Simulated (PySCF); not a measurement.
# GeTe under other conditions

How does GeTe answer to another spin, charge, distance or environment?

Method: method and basis as typed in the scripts; program: PySCF 2.14.0.

10 further runs of the same task are left out: 2 for a known fault of the program, 8 that didn't finish.

**1. The starting structure**

GeTe: 2 atoms, charge 0, spin multiplicity 1.

Bond lengths: Ge1–Te2 2.604 Å.

**2. The run that the others are compared with**

Contents of input.py:

```python
from pyscf import gto, scf, mp

mol = gto.M(
    atom='Ge 0 0 0; Te 0 0 2.604',
    basis='lanl2dz',
    ecp={'Ge': 'lanl2dz', 'Te': 'lanl2dz'},
    charge=0,
    spin=0,
    verbose=3,
)
mf = scf.RHF(mol)
mf.kernel()
mp.MP2(mf).kernel()
mf.dip_moment()
print('orbital energies (hartree):', mf.mo_energy[..., max(0, mol.nelec[1]-3):mol.nelec[0]+3].round(4))
```

Started as:

```sh
$ OMP_NUM_THREADS=1 python input.py
```

Its log is not repeated here.

Base result: E(SCF) = -11.487203 Eh, E(MP2) − E(SCF) = -0.08860 Eh, μ = 3.40 D (of the SCF density).

The bond length is a typed value, not an optimised one.

**3. Quintet (UHF)**

Run 1 changes spin (2S): 0 → 4; SCF type: RHF → UHF.

Contents of input.py:

```python
from pyscf import gto, scf, mp

mol = gto.M(
    atom='Ge 0 0 0; Te 0 0 2.604',
    basis='lanl2dz',
    ecp={'Ge': 'lanl2dz', 'Te': 'lanl2dz'},
    charge=0,
    spin=4,
    verbose=3,
)
mf = scf.UHF(mol)
mf.kernel()
mp.MP2(mf).kernel()
mf.dip_moment()
print('orbital energies (hartree):', [e[max(0, n-3):n+3].round(4) for e, n in zip(mf.mo_energy, mol.nelec)])
```

Started as:

```sh
$ OMP_NUM_THREADS=1 python input.py
```

The program printed:

```text
WARN: HOMO 0.0948158556217865 >= LUMO -0.0687968145725574

converged SCF energy = -11.4287921619246  <S^2> = 6.0200897  2S+1 = 5.0080294
E(UMP2) = -11.453554807987  E_corr = -0.0247626460624184
E(SCS-UMP2) = -11.4544010375106  E_corr = -0.0256088755859588
Dipole moment(X, Y, Z, Debye):  0.00000,  0.00000,  0.42130
orbital energies (hartree): [array([-0.3849, -0.288 , -0.2766,  0.0567,  0.4049,  0.4051]), array([-0.7238, -0.453 , -0.3227, -0.047 , -0.0401,  0.08  ])]
```

Wall time 0.86 s (1 thread of Arm Neoverse V1, shared host).

Result: E(SCF) = -11.428792 Eh (+1.5894 eV from the base), E(MP2) − E(SCF) = -0.02476 Eh, ⟨S²⟩ = 6.020, μ = 0.42 D (reversed against the base) (of the SCF density).

This is not the lowest spin state: the same input with spin=0 ends 1.59 eV lower.

**4. Bond 3.255 Å**

Run 2 changes bond length: 2.604 Å → 3.255 Å.

Edit input.py of step 2 so:

```diff
@@ -3,3 +3,3 @@
 mol = gto.M(
-    atom='Ge 0 0 0; Te 0 0 2.604',
+    atom='Ge 0 0 0; Te 0 0 3.255',
     basis='lanl2dz',
```

Started as:

```sh
$ OMP_NUM_THREADS=1 python input.py
```

The program printed:

```text
converged SCF energy = -11.4061895910148
E(RMP2) = -11.4788013827807  E_corr = -0.0726117917659016
E(SCS-RMP2) = -11.4809145454485  E_corr = -0.0747249544337527
Dipole moment(X, Y, Z, Debye):  0.00000,  0.00000, -5.23612
orbital energies (hartree): [-0.3054 -0.2759 -0.2759 -0.0515 -0.0515  0.0029]
```

Run time: 0.84 s. Hardware: 1 thread of Arm Neoverse V1, shared host.

Outcome: E(SCF) = -11.406190 Eh (+2.2045 eV from the base), E(MP2) − E(SCF) = -0.07261 Eh, μ = 5.24 D (of the SCF density).

On a stretched bond a closed-shell solution can lie well above a spin-broken one, which wasn't sought.

**5. Electric field -0.01 a.u.**

Run 3 changes electric field: none → -0.01 a.u.

Edit input.py of step 2 so:

```diff
@@ -11,2 +11,7 @@
 mf = scf.RHF(mol)
+field = -0.01  # electric field along z, atomic units
+h = mf.get_hcore() + field*mol.intor('int1e_r')[2]
+mf.get_hcore = lambda *args: h
+e_nuc = mol.energy_nuc() - field*mol.atom_charges() @ mol.atom_coords()[:, 2]
+mf.energy_nuc = lambda *args: e_nuc
 mf.kernel()
```

Started as:

```sh
$ OMP_NUM_THREADS=1 python input.py
```

The program printed:

```text
converged SCF energy = -11.5065734434353
E(RMP2) = -11.5862363202974  E_corr = -0.0796628768621643
E(SCS-RMP2) = -11.5867712732853  E_corr = -0.0801978298500251
Dipole moment(X, Y, Z, Debye): -0.00000,  0.00000, -6.42847
orbital energies (hartree): [-0.3631 -0.3357 -0.3357 -0.0449 -0.0449  0.0577]
```

Wall time 0.74 s (1 thread of Arm Neoverse V1, shared host).

Outcome: E(SCF) = -11.506573 Eh (-0.5271 eV from the base), E(MP2) − E(SCF) = -0.07966 Eh, μ = 6.43 D (of the SCF density).

**6. Side by side**

```
                      run  E(SCF) (hartree)  from base (eV)  SCF dipole (D)              after the SCF
                     base        -11.487203               0            3.40  MP2 correlation -2.411 eV
            quintet (UHF)        -11.428792         +1.5894            0.42  MP2 correlation -0.674 eV
             bond 3.255 Å        -11.406190         +2.2045            5.24  MP2 correlation -1.976 eV
electric field -0.01 a.u.        -11.506573         -0.5271            6.43  MP2 correlation -2.168 eV
```

In words: Of the runs whose energies can be compared, “bond 3.255 Å” moves the SCF energy most (+2.204 eV). The quintet solution found lies 1.59 eV above the base singlet at this geometry and level.
